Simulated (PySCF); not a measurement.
# One shape, several levels: doublet BBr2F+

We compute a comparison of 6 runs (U-wB97M-V/cc-pVDZ, UB3LYP/cc-pVDZ, UBLYP/cc-pVDZ, UCAM-B3LYP/cc-pVDZ, UPBE0/cc-pVDZ, UTPSS/cc-pVDZ) of doublet BBr2F+. Input form: a Python script.

The results are computed with PySCF 2.14.0.

3 further runs of the same task are left out: 3 set aside as unsound or not needed.

### 1 The molecule

BBr2F+: 4 atoms, total charge +1, spin state doublet. As SMILES of the parent species, `FB(Br)Br`. The shape is that of a PBE0-D4/def2-TZVP optimisation. That shape belongs to the parent species and isn't relaxed for this state.

Bond lengths: F1–B2 1.307 Å, B2–Br3 1.901 Å, B2–Br4 1.901 Å. Angles: F1–B2–Br3 119.1°, F1–B2–Br4 119.1°, Br3–B2–Br4 121.7°.

### 2 A single-point energy at U-wB97M-V/cc-pVDZ (run 1)

Contents of job.py:

```python
from pyscf import gto, dft

mol = gto.M(
    atom=[
    ('F', (1.316550, 0.465960, 0.364370)),
    ('B', (0.123960, 0.043770, 0.034160)),
    ('Br', (-0.483040, -1.629420, 0.701450)),
    ('Br', (-0.957470, 1.119690, -1.099980)),
],
    max_memory=1860,
    charge=1,
    basis='cc-pvdz',
    verbose=3,
    spin=1,
)

myscf = dft.UKS(mol)
myscf.xc = 'wb97m-v'
myscf.nlcgrids.level = 1
myscf.grids.level = 5
myscf.conv_tol = 1e-10
myscf.kernel()
if not myscf.converged:
    myscf = myscf.newton().run(myscf.mo_coeff, myscf.mo_occ)

energy = myscf.e_tot
print('Final energy', energy)
```

On the command line:

```sh
$ OMP_NUM_THREADS=1 python job.py
```

Standard output:

```text
WARN: HOMO -0.367231355591796 >= LUMO -0.367231355591795

converged SCF energy = -5272.36107645073  <S^2> = 0.75672939  2S+1 = 2.0067181
Final energy -5272.361076450726
```

Run time: 1.9 min. Hardware: 1 thread of Arm Neoverse V1, shared host; peak memory 0.47 GiB.

### 3 A single-point energy at UB3LYP/cc-pVDZ (run 2)

Contents of calc.py:

```python
from pyscf import gto, dft

mol = gto.Mole()
mol.atom = '''
F      2.487919     0.880537     0.688560
B      0.234250     0.082713     0.064553
Br    -0.912813    -3.079158     1.325548
Br    -1.809356     2.115907    -2.078661
'''
mol.charge = 1
mol.basis = 'cc-pvdz'
mol.verbose = 3
mol.unit = 'bohr'
mol.max_memory = 1860
mol.spin = 1
mol.build()

mf = dft.UKS(mol)
mf.xc = 'b3lyp'
mf.grids.level = 5
mf.conv_tol = 1e-10
mf.kernel()
if not mf.converged:
    mf = mf.newton().run(mf.mo_coeff, mf.mo_occ)

e_final = mf.e_tot
print('E = %.10f Eh' % e_final)
```

On the command line:

```sh
$ OMP_NUM_THREADS=1 python calc.py
```

Standard output:

```text
WARN: HOMO -0.318710940334055 >= LUMO -0.318710940334053

converged SCF energy = -5272.7431753262  <S^2> = 0.75307326  2S+1 = 2.0030709
E = -5272.7431753262 Eh
```

It took 35 s on 1 thread of Arm Neoverse V1, shared host; peak memory 0.45 GiB.

### 4 The energy at UBLYP/cc-pVDZ (run 3)

Contents of run.py:

```python
from pyscf import gto, dft

system = gto.M(
    atom='''
F      2.487919     0.880537     0.688560
B      0.234250     0.082713     0.064553
Br    -0.912813    -3.079158     1.325548
Br    -1.809356     2.115907    -2.078661
''',
    spin=1,
    verbose=4,
    basis='cc-pvdz',
    charge=1,
    unit='bohr',
    max_memory=1860,
)

mf = dft.UKS(system, xc='blyp')
mf.grids.level = 5
mf.conv_tol = 1e-10
mf.kernel()
if not mf.converged:
    mf = mf.newton().run(mf.mo_coeff, mf.mo_occ)

e_tot = mf.e_tot
print('Final energy', e_tot)
```

On the command line:

```sh
$ OMP_NUM_THREADS=1 python run.py
```

Standard output:

```text
PySCF version 2.14.0

[... 55 lines left out ...]
WARN: HOMO -0.285944727702185 >= LUMO -0.285944727702187
[... 54 lines left out ...]
converged SCF energy = -5272.73562645497  <S^2> = 0.75119863  2S+1 = 2.0011983
Final energy -5272.735626454971
```

Wall time 34 s (1 thread of Arm Neoverse V1, shared host); peak memory 0.45 GiB.

Runs 4 to 5 aren't shown in full; the table further down has their settings and results.

### 5 A single-point energy at UTPSS/cc-pVDZ (run 6)

Contents of input.py:

```python
from pyscf import gto, dft

molecule = gto.M(
    atom=[
    ('F', (1.316550, 0.465960, 0.364370)),
    ('B', (0.123960, 0.043770, 0.034160)),
    ('Br', (-0.483040, -1.629420, 0.701450)),
    ('Br', (-0.957470, 1.119690, -1.099980)),
],
    spin=1,
    verbose=4,
    max_memory=1860,
    charge=1,
    basis='cc-pvdz',
)

calc0 = dft.UKS(molecule, xc='tpss')
calc0.conv_tol = 1e-10
calc0.grids.level = 5
calc0.kernel()
if not calc0.converged:
    calc0 = calc0.newton().run(calc0.mo_coeff, calc0.mo_occ)

e_final = calc0.e_tot
print(f'total energy: {e_final:.8f} hartree')
```

On the command line:

```sh
$ OMP_NUM_THREADS=1 python input.py
```

Standard output:

```text
PySCF version 2.14.0

[... 54 lines left out ...]
WARN: HOMO -0.299443864676709 >= LUMO -0.299443864676708
[... 54 lines left out ...]
converged SCF energy = -5272.52713105329  <S^2> = 0.75167566  2S+1 = 2.001675
total energy: -5272.52713105 hartree
```

It took 64 s on 1 thread of Arm Neoverse V1, shared host; peak memory 0.47 GiB.

### 6 Overview of the runs

| run | level | nlc grid | energy (Eh) | HOMO energy (eV) | LUMO energy (eV) | ⟨S²⟩ | wall time |
| --- | --- | --- | --- | --- | --- | --- | --- |
| 1 | U-wB97M-V/cc-pVDZ | 1 | -5272.361076 | -16.97 | -11.45 | 0.757 | 1.9 min |
| 2 | UB3LYP/cc-pVDZ | – | -5272.743175 | -15.09 | -13.29 | 0.753 | 35 s |
| 3 | UBLYP/cc-pVDZ | – | -5272.735626 | -13.84 | -13.50 | 0.751 | 34 s |
| 4 | UCAM-B3LYP/cc-pVDZ | – | -5272.886867 | -16.20 | -12.26 | 0.756 | 53 s |
| 5 | UPBE0/cc-pVDZ | – | -5271.962096 | -15.26 | -13.17 | 0.754 | 34 s |
| 6 | UTPSS/cc-pVDZ | – | -5272.527131 | -14.20 | -13.72 | 0.752 | 64 s |

### 7 Outcome

```
                                 quantity           value
                      run 6: total energy  -5272.52713 Eh
run 6: HOMO energy (highest over α and β)       -14.20 eV
 run 6: LUMO energy (lowest over α and β)       -13.72 eV
                              run 6: ⟨S²⟩           0.752
```

**Reading.** Totals of different functionals can't be ranked against each other. All runs together took 5.5 min, the longest 1.9 min.
